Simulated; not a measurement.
# Ir5Rh: from a guess to a relaxed structure

The task: take a trial cell of Ir5Rh to zero force and stress.

Method: DFT PBE, scalar-relativistic, plane waves, PAW.

**1. The starting structure**

The structure is tetragonal, space group P4/mmm (No. 123). The conventional cell has a = 2.712 Å, b = 2.712 Å, c = 11.507 Å, α = 90.00°, β = 90.00°, γ = 90.00°. Ir (site symmetry 4mm) is surrounded by 8 Ir at 2.71 Å and 4 Rh at 2.71 Å. Around Ir (site symmetry 4mm) lie 12 Ir at 2.71 Å. Around Ir (site symmetry 4/mmm) lie 12 Ir at 2.71 Å. Around Rh (site symmetry 4/mmm) lie 4 Rh at 2.71 Å and 8 Ir at 2.71 Å.

Coordinates:

```
CELL_PARAMETERS angstrom
2.71219 0.00000 0.00000
0.00000 2.71219 0.00000
0.00000 0.00000 11.50684
ATOMIC_POSITIONS crystal
Ir 0.00000 0.00000 0.66667
Ir 0.00000 0.00000 0.33333
Ir 0.50000 0.50000 0.16667
Ir 0.00000 0.00000 0.00000
Ir 0.50000 0.50000 0.83333
Rh 0.50000 0.50000 0.50000
```

The start is an ordering of an alloy on its end members' structure types: elements ordered on the sites of the Pd type, Rh/Ir on Pd (P4/mmm, No. 123).

**2. The guess as it stands, on a coarse mesh**

Input file input.yaml:

```yaml
crystal:
  lattice:
    - [2.71218765, 0.0, 0.0]
    - [0.0, 2.71218765, 0.0]
    - [0.0, 0.0, 11.5068377]
  atoms:
    - { symbol: Ir, position: [0.0, 0.0, 0.66666667] }
    - { symbol: Ir, position: [0.0, 0.0, 0.33333333] }
    - { symbol: Ir, position: [0.5, 0.5, 0.16666667] }
    - { symbol: Ir, position: [0.0, 0.0, 0.0] }
    - { symbol: Ir, position: [0.5, 0.5, 0.83333333] }
    - { symbol: Rh, position: [0.5, 0.5, 0.5] }
basis:
  ecutwfc: 420
kpoints:
  mp_grid: { grid: [6, 6, 2] }
hamiltonian:
  xc: pbe
scf:
  occupations: { method: gaussian, width: 0.1 }
  lower_state_search: "off"
output:
  forces: true
  stress: true
  eigenvalues: true
```

Started as:

```console
> dft run input.yaml --threads 1 --pin off --max-ram 2560MiB --backend cpu --events-out ev --progress --plain --runs-dir out
```

Output, shortened:

```text
Warning: RAYON_NUM_THREADS=1 ignored (pool sized by the plan → 1); use --threads N
[...]
Pseudopotentials: kind: paw
Pseudopotential: Ir, paw, valence charge 17, recommended cutoff 420 eV (normal), Ir.paw
Pseudopotential: Rh, paw, valence charge 17, recommended cutoff 420 eV (normal), Rh.paw
Functional definition: PBE
[...]
Crystal: 6 atoms, lattice volume = 84.644 Å³
Basis set: ecut = 420 eV, 1683 PW (Γ), exchange–correlation on 40×40×160 points (8 copies of the dense FFT grid, shifted against one another)
Bands: 62, of which v1, the nominal top of the filled ones, is band 51 counted from 1 (50 counted from 0)
Symmetry: 16 space group operations
Space group: P4/mmm (ITA 123), of the structure as read, at distance tolerance 4.4e-5 Å
[...]
SCF converged after 7 iterations
Free energy (F): -66079.448774 eV
[...]
E sigma→0 (E₀):  -66079.444098 eV
Entropy (-TS):   -0.009352 eV (-1.559 meV/atom)
Fermi energy:    25.044178 eV
[...]
--- Forces (eV/Å), atoms counted from 1 ---
  atom   1  Ir     0.00000000     0.00000000     0.19445860
  atom   2  Ir     0.00000000     0.00000000    -0.19445860
  atom   3  Ir     0.00000000     0.00000000     0.33283498
  atom   4  Ir    -0.00000000    -0.00000000     0.00000000
  atom   5  Ir     0.00000000     0.00000000    -0.33283498
  atom   6  Rh     0.00000000     0.00000000     0.00000000
[...]
--- Stress (GPa, compression-positive) ---
        9.186095       0.000000       0.000000
        0.000000       9.186095       0.000000
        0.000000       0.000000       3.862521
  P = ⅓ Tr σ = 7.4116 GPa (74.116 kbar)
--- Band table (eV; the first three rows and the last of 20) ---
[...]
```

It took 2.5 s on 1 thread of Intel Xeon 6975P-C (Granite Rapids), shared host; peak memory 0.43 GiB.

The probe gives pressure 7.4 GPa, largest force 0.33 eV/Å, gap on this mesh none (metal). A guess like this is first relaxed loosely on the coarse mesh.

(Continued in part 2 of 4.)
